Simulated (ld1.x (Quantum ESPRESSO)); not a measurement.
# Selenium: generating and testing a TM potential, part 2 of 2

Do these settings give a usable potential? It is generated, then checked for transferability, scattering, ghosts and hardness.

ld1.x (Quantum ESPRESSO) 7.5; PBE, scalar-relativistic. Earlier steps stand in the parts before.

**3. Transferability test**

The input, Se.test.in:

```
 &input
   title='Se', zed=34., rel=1, dft='PBE', iswitch=2,
   config='[Ar] 3d10 4s2 4p2.5'
 /
 &test
   file_pseudo='Se.UPF', nconf=8,
   configts(1)='3s2 3p6 3d10 4s2 4p2.5',
   configts(2)='3s2 3p6 3d10 4s2 4p4',
   configts(3)='3s2 3p6 3d10 4s2 4p3',
   configts(4)='3s2 3p6 3d10 4s2 4p2',
   configts(5)='3s2 3p5 3d10 4s2 4p4',
   configts(6)='3s2 3p6 3d10 4s2 4p1',
   configts(7)='3s2 3p6 3d9 4s2 4p4',
   configts(8)='3s2 3p6 3d10 4s1 4p4'
 /
```

Run with:

```console
$ ld1.x < Se.test.in > Se.test.out
```

Se.test.out, the pseudopotential blocks:

```text
     ---------------------- Testing the pseudopotential ----------------------

     Se
     scalar relativistic calculation

     atomic number is 34.00   valence charge is 24.00
     dft =PBE   lsd =0 sic =0 latt =0  beta=0.20 tr2=1.0E-14
     mesh =1211 r(mesh) =  99.34906 xmin = -7.00 dx = 0.01250

     n l     nl             e AE (Ry)        e PS (Ry)    De AE-PS (Ry)
     1 0     3S   1( 2.00)      -16.90057      -16.90059        0.00002
     2 1     3P   1( 6.00)      -12.45121      -12.45126        0.00005
     3 2     3D   1(10.00)       -5.10963       -5.10930       -0.00033
     2 0     4S   1( 2.00)       -2.36062       -2.45650        0.09588  !
     3 1     4P   1( 2.50)       -1.49272       -1.49748        0.00476

     eps = 2.4E-15  iter = 21

     Etot =   -4858.478472 Ry,   -2429.239236 Ha,  -66102.967131 eV
     Etotps =  -751.522458 Ry,    -375.761229 Ha,  -10224.983942 eV

     Ekin =     492.408658 Ry,     246.204329 Ha,    6699.561092 eV
     Encl =   -1704.805537 Ry,    -852.402769 Ha,  -23195.060973 eV
     Ehrt =     596.230353 Ry,     298.115176 Ha,    8112.127209 eV
     Ecxc =     -62.705614 Ry,     -31.352807 Ha,    -853.153342 eV
     (Ecc =      -3.270055 Ry,      -1.635028 Ha,     -44.491368 eV)
     Epseu=     -72.650318 Ry,     -36.325159 Ha,    -988.457928 eV

     ---------------------- End of pseudopotential test ----------------------

     ---------------------- Testing the pseudopotential ----------------------

     Se
     scalar relativistic calculation

     atomic number is 34.00   valence charge is 24.00
     dft =PBE   lsd =0 sic =0 latt =0  beta=0.20 tr2=1.0E-14
     mesh =1211 r(mesh) =  99.34906 xmin = -7.00 dx = 0.01250

     n l     nl             e AE (Ry)        e PS (Ry)    De AE-PS (Ry)
     1 0     3S   1( 2.00)      -15.69293      -15.68050       -0.01243  !
     2 1     3P   1( 6.00)      -11.24384      -11.23164       -0.01220  !
     3 2     3D   1(10.00)       -3.90463       -3.89193       -0.01270  !
     2 0     4S   1( 2.00)       -1.27058       -1.33578        0.06520  !
     3 1     4P   1( 4.00)       -0.47858       -0.45865       -0.01992  !

     eps = 4.8E-15  iter = 22

     Etot =   -4859.930912 Ry,   -2429.965456 Ha,  -66122.728588 eV
     Etotps =  -752.961330 Ry,    -376.480665 Ha,  -10244.560792 eV
     dEtot_ae =      -1.452440 Ry
     dEtot_ps =      -1.438872 Ry,   Delta E=      -0.013568 Ry

     Ekin =     493.473746 Ry,     246.736873 Ha,    6714.052351 eV
     Encl =   -1733.923769 Ry,    -866.961885 Ha,  -23591.234702 eV
     Ehrt =     623.944569 Ry,     311.972285 Ha,    8489.198336 eV
     Ecxc =     -63.808098 Ry,     -31.904049 Ha,    -868.153407 eV
     (Ecc =      -3.270055 Ry,      -1.635028 Ha,     -44.491368 eV)
     Epseu=     -72.647778 Ry,     -36.323889 Ha,    -988.423370 eV

     ---------------------- End of pseudopotential test ----------------------

     ---------------------- Testing the pseudopotential ----------------------

     Se
     scalar relativistic calculation

     atomic number is 34.00   valence charge is 24.00
     dft =PBE   lsd =0 sic =0 latt =0  beta=0.20 tr2=1.0E-14
     mesh =1211 r(mesh) =  99.34906 xmin = -7.00 dx = 0.01250

     n l     nl             e AE (Ry)        e PS (Ry)    De AE-PS (Ry)
     1 0     3S   1( 2.00)      -16.46489      -16.45993       -0.00496
     2 1     3P   1( 6.00)      -12.01567      -12.01084       -0.00483
     3 2     3D   1(10.00)       -4.67522       -4.66991       -0.00531  !
     2 0     4S   1( 2.00)       -1.97407       -2.05730        0.08323  !
     3 1     4P   1( 3.00)       -1.13236       -1.12678       -0.00557  !

     eps = 4.3E-15  iter = 20

     Etot =   -4859.133820 Ry,   -2429.566910 Ha,  -66111.883602 eV
     Etotps =  -752.177626 Ry,    -376.088813 Ha,  -10233.897955 eV
     dEtot_ae =      -0.655349 Ry
     dEtot_ps =      -0.655168 Ry,   Delta E=      -0.000181 Ry

     Ekin =     492.854353 Ry,     246.427177 Ha,    6705.625087 eV
     Encl =   -1715.328148 Ry,    -857.664074 Ha,  -23338.228391 eV
     Ehrt =     606.032755 Ry,     303.016377 Ha,    8245.495683 eV
     Ecxc =     -63.110280 Ry,     -31.555140 Ha,    -858.659103 eV
     (Ecc =      -3.270055 Ry,      -1.635028 Ha,     -44.491368 eV)
     Epseu=     -72.626306 Ry,     -36.313153 Ha,    -988.131232 eV

     ---------------------- End of pseudopotential test ----------------------

     ---------------------- Testing the pseudopotential ----------------------

     Se
     scalar relativistic calculation

     atomic number is 34.00   valence charge is 24.00
     dft =PBE   lsd =0 sic =0 latt =0  beta=0.20 tr2=1.0E-14
     mesh =1211 r(mesh) =  99.34906 xmin = -7.00 dx = 0.01250

     n l     nl             e AE (Ry)        e PS (Ry)    De AE-PS (Ry)
     1 0     3S   1( 2.00)      -17.36497      -17.37030        0.00532  !
     2 1     3P   1( 6.00)      -12.91542      -12.92064        0.00522  !
     3 2     3D   1(10.00)       -5.57233       -5.57735        0.00502  !
     2 0     4S   1( 2.00)       -2.76610       -2.87680        0.11071  !
     3 1     4P   1( 2.00)       -1.87154       -1.88859        0.01704  !

     eps = 7.4E-15  iter = 20

     Etot =   -4857.638255 Ry,   -2428.819128 Ha,  -66091.535400 eV
     Etotps =  -750.676736 Ry,    -375.338368 Ha,  -10213.477311 eV
     dEtot_ae =       0.840217 Ry
     dEtot_ps =       0.845722 Ry,   Delta E=      -0.005505 Ry

     Ekin =     491.873743 Ry,     245.936871 Ha,    6692.283202 eV
     Encl =   -1693.580005 Ry,    -846.790002 Ha,  -23042.329826 eV
     Ehrt =     586.004597 Ry,     293.002298 Ha,    7972.998714 eV
     Ecxc =     -62.271451 Ry,     -31.135725 Ha,    -847.246246 eV
     (Ecc =      -3.270055 Ry,      -1.635028 Ha,     -44.491368 eV)
     Epseu=     -72.703621 Ry,     -36.351810 Ha,    -989.183154 eV

     ---------------------- End of pseudopotential test ----------------------

     ---------------------- Testing the pseudopotential ----------------------

     Se
     scalar relativistic calculation

     atomic number is 34.00   valence charge is 24.00
     dft =PBE   lsd =0 sic =0 latt =0  beta=0.20 tr2=1.0E-14
     mesh =1211 r(mesh) =  99.34906 xmin = -7.00 dx = 0.01250

     n l     nl             e AE (Ry)        e PS (Ry)    De AE-PS (Ry)
     1 0     3S   1( 2.00)      -17.42580      -17.40565       -0.02014  !
     2 1     3P   1( 5.00)      -12.96097      -12.93590       -0.02507  !
     3 2     3D   1(10.00)       -5.58015       -5.56061       -0.01954  !
     2 0     4S   1( 2.00)       -2.18029       -2.28076        0.10046  !
     3 1     4P   1( 4.00)       -1.27003       -1.25549       -0.01454  !

     eps = 3.5E-15  iter = 17

     Etot =   -4847.851938 Ry,   -2423.925969 Ha,  -65958.385770 eV
     Etotps =  -740.895169 Ry,    -370.447585 Ha,  -10080.392308 eV
     dEtot_ae =      10.626534 Ry
     dEtot_ps =      10.627289 Ry,   Delta E=      -0.000755 Ry

     Ekin =     499.280589 Ry,     249.640295 Ha,    6793.058478 eV
     Encl =   -1688.453213 Ry,    -844.226606 Ha,  -22972.576268 eV
     Ehrt =     588.738014 Ry,     294.369007 Ha,    8010.188742 eV
     Ecxc =     -61.820563 Ry,     -30.910282 Ha,    -841.111610 eV
     (Ecc =      -3.270055 Ry,      -1.635028 Ha,     -44.491368 eV)
     Epseu=     -78.639996 Ry,     -39.319998 Ha,   -1069.951651 eV

     ---------------------- End of pseudopotential test ----------------------

     ---------------------- Testing the pseudopotential ----------------------

     Se
     scalar relativistic calculation

     atomic number is 34.00   valence charge is 24.00
     dft =PBE   lsd =0 sic =0 latt =0  beta=0.20 tr2=1.0E-14
     mesh =1211 r(mesh) =  99.34906 xmin = -7.00 dx = 0.01250

     n l     nl             e AE (Ry)        e PS (Ry)    De AE-PS (Ry)
     1 0     3S   1( 2.00)      -18.37133      -18.38749        0.01616  !
     2 1     3P   1( 6.00)      -13.92114      -13.93683        0.01569  !
     3 2     3D   1(10.00)       -6.57383       -6.58996        0.01613  !
     2 0     4S   1( 2.00)       -3.62504       -3.77232        0.14727  !
     3 1     4P   1( 1.00)       -2.67637       -2.72437        0.04800  !

     eps = 3.4E-15  iter = 21

     Etot =   -4855.369484 Ry,   -2427.684742 Ha,  -66060.667194 eV
     Etotps =  -748.375841 Ry,    -374.187921 Ha,  -10182.172035 eV
     dEtot_ae =       3.108988 Ry
     dEtot_ps =       3.146617 Ry,   Delta E=      -0.037629 Ry

     Ekin =     490.535863 Ry,     245.267932 Ha,    6674.080421 eV
     Encl =   -1669.236003 Ry,    -834.618002 Ha,  -22711.112813 eV
     Ehrt =     564.565847 Ry,     282.282923 Ha,    7681.309661 eV
     Ecxc =     -61.331387 Ry,     -30.665694 Ha,    -834.456033 eV
     (Ecc =      -3.270055 Ry,      -1.635028 Ha,     -44.491368 eV)
     Epseu=     -72.910161 Ry,     -36.455080 Ha,    -991.993273 eV

     ---------------------- End of pseudopotential test ----------------------

     ---------------------- Testing the pseudopotential ----------------------

     Se
     scalar relativistic calculation

     atomic number is 34.00   valence charge is 24.00
     dft =PBE   lsd =0 sic =0 latt =0  beta=0.20 tr2=1.0E-14
     mesh =1211 r(mesh) =  99.34906 xmin = -7.00 dx = 0.01250

     n l     nl             e AE (Ry)        e PS (Ry)    De AE-PS (Ry)
     1 0     3S   1( 2.00)      -17.39212      -17.37903       -0.01309  !
     2 1     3P   1( 6.00)      -12.92539      -12.90577       -0.01962  !
     3 2     3D   1( 9.00)       -5.56130       -5.53563       -0.02568  !
     2 0     4S   1( 2.00)       -2.17655       -2.27821        0.10166  !
     3 1     4P   1( 4.00)       -1.26842       -1.25398       -0.01444  !

     eps = 1.4E-15  iter = 17

     Etot =   -4855.220307 Ry,   -2427.610154 Ha,  -66058.637544 eV
     Etotps =  -748.267895 Ry,    -374.133947 Ha,  -10180.703351 eV
     dEtot_ae =       3.258165 Ry
     dEtot_ps =       3.254563 Ry,   Delta E=       0.003601 Ry

     Ekin =     477.694134 Ry,     238.847067 Ha,    6499.359794 eV
     Encl =   -1688.416087 Ry,    -844.208043 Ha,  -22972.071138 eV
     Ehrt =     589.229049 Ry,     294.614524 Ha,    8016.869614 eV
     Ecxc =     -61.873732 Ry,     -30.936866 Ha,    -841.835013 eV
     (Ecc =      -3.270055 Ry,      -1.635028 Ha,     -44.491368 eV)
     Epseu=     -64.901259 Ry,     -32.450629 Ha,    -883.026608 eV

     ---------------------- End of pseudopotential test ----------------------

     ---------------------- Testing the pseudopotential ----------------------

     Se
     scalar relativistic calculation

     atomic number is 34.00   valence charge is 24.00
     dft =PBE   lsd =0 sic =0 latt =0  beta=0.20 tr2=1.0E-14
     mesh =1211 r(mesh) =  99.34906 xmin = -7.00 dx = 0.01250

     n l     nl             e AE (Ry)        e PS (Ry)    De AE-PS (Ry)
     1 0     3S   1( 2.00)      -16.58631      -16.61005        0.02374  !
     2 1     3P   1( 6.00)      -12.13647      -12.15955        0.02309  !
     3 2     3D   1(10.00)       -4.79328       -4.81656        0.02328  !
     2 0     4S   1( 1.00)       -2.03685       -2.13219        0.09534  !
     3 1     4P   1( 4.00)       -1.18268       -1.18147       -0.00121

     eps = 6.3E-15  iter = 29

     Etot =   -4858.285861 Ry,   -2429.142930 Ha,  -66100.346523 eV
     Etotps =  -751.236928 Ry,    -375.618464 Ha,  -10221.099108 eV
     dEtot_ae =       0.192611 Ry
     dEtot_ps =       0.285530 Ry,   Delta E=      -0.092919 Ry

     Ekin =     494.654805 Ry,     247.327402 Ha,    6730.121478 eV
     Encl =   -1711.318074 Ry,    -855.659037 Ha,  -23283.668557 eV
     Ehrt =     603.029743 Ry,     301.514872 Ha,    8204.637628 eV
     Ecxc =     -62.975798 Ry,     -31.487899 Ha,    -856.829375 eV
     (Ecc =      -3.270055 Ry,      -1.635028 Ha,     -44.491368 eV)
     Epseu=     -74.627604 Ry,     -37.313802 Ha,   -1015.360281 eV

     ---------------------- End of pseudopotential test ----------------------
```

The tests as a table, with energies relative to 3s2 3p6 3d10 4s2 4p2.5.

```csv
valence configuration,charge,ΔE all-electron (eV),error AE − PS (meV)
3s2 3p6 3d10 4s2 4p4,0,-19.761,-185
3s2 3p6 3d10 4s2 4p3,+1,-8.916,-2.5
3s2 3p6 3d10 4s2 4p2,+2,11.432,-75
3s2 3p5 3d10 4s2 4p4,+1,144.581,-10
3s2 3p6 3d10 4s2 4p1,+3,42.300,-512
3s2 3p6 3d9 4s2 4p4,+1,44.330,+49
3s2 3p6 3d10 4s1 4p4,+1,2.621,-1264
```

**4. Scattering by logarithmic derivatives**

Taken from the files of the generation run. The phase is arctan(r·u′/u) with u = r·R, unwrapped, with energies in Ry. A pole is an energy at which the radial function vanishes at the test radius. The pseudo phase is shifted by a multiple of π to meet the all-electron one at the reference energy. Levels narrower than the energy grid can be missing from the poles. The last column is the largest difference on the grid between −1 and +1 Ry.

```tsv
channel	radius (bohr)	reference (Ry)	poles AE	poles PS	window around the reference with phases within 0.05 rad (Ry)	largest difference near zero (rad)
s	1.00	-16.90	-14.99	-15.01	below -2.0	0.136
p	1.00	-12.45	-10.26	-10.26	the whole range	0.005
d	1.00	-5.11	-2.73	-2.72	the whole range	0.002
```

Phases (rad) along the scan:

```csv
E (Ry),s AE,s PS,d AE,d PS
-19.00,0.566,0.559,1.315,1.315
-18.04,-0.451,-0.455,1.306,1.306
-17.08,-1.195,-1.195,1.295,1.295
-16.12,-1.445,-1.445,1.283,1.283
-15.16,-1.557,-1.558,1.269,1.269
-14.20,-1.622,-1.624,1.252,1.252
-13.24,-1.667,-1.669,1.231,1.232
-12.28,-1.700,-1.702,1.206,1.206
-11.32,-1.727,-1.731,1.172,1.173
-10.36,-1.751,-1.756,1.126,1.127
-9.40,-1.773,-1.779,1.058,1.058
-8.44,-1.794,-1.802,0.944,0.945
-7.48,-1.815,-1.825,0.718,0.719
-6.52,-1.837,-1.850,0.167,0.168
-5.56,-1.860,-1.877,-0.749,-0.749
-4.60,-1.885,-1.907,-1.251,-1.251
-3.64,-1.912,-1.942,-1.463,-1.463
-2.68,-1.944,-1.984,-1.576,-1.575
-1.72,-1.981,-2.035,-1.648,-1.647
-0.76,-2.024,-2.101,-1.702,-1.700
0.20,-2.077,-2.189,-1.746,-1.744
1.16,-2.143,-2.310,-1.786,-1.783
2.12,-2.226,-2.484,-1.824,-1.820
3.08,-2.336,-2.739,-1.864,-1.859
4.04,-2.481,-3.091,-1.906,-1.900
5.00,-2.675,-3.486,-1.955,-1.946
```

**5. Plane-wave convergence, by spherical Bessel functions**

A separate test, outside the generator: the pseudo-atom's Hamiltonian at the reference potential is diagonalised in spherical Bessel functions j_l(qr) that vanish at 20 bohr, with q² up to the cutoff.

Even at 400 Ry an occupied level stays 106 mRy from its reference, so no cutoffs are read. The ghost test is not conclusive.

**6. What came out**

What follows sums up all 2 parts.

```
                                                quantity                                value
                                                 cutoffs                       not determined
                                            bound ghosts                       not determined
                       largest miss of a reference level                        1305 meV (4s)
                            largest test error (AE − PS)  -1264 meV, for 3s2 3p6 3d10 4s1 4p4
largest phase difference near zero energy, channels read                            0.136 rad
```

**Reading.** Already in the reference configuration the 4s level is off by 1305 meV; it has no partial wave or projector of its own. By total energies transferability is poor: the largest error is 1264 meV on 2.6 eV, for 3s2 3p6 3d10 4s1 4p4. Even at 400 Ry an occupied level stays 106 mRy from its reference, so no cutoffs are read. Ghosts could not be judged. Of the channels read, s scatters worst near zero energy, by up to 0.14 rad. All of this concerns the isolated atom, not yet a solid.

The run behind this took 2.4 s (wall time) on one thread (processor not recorded).
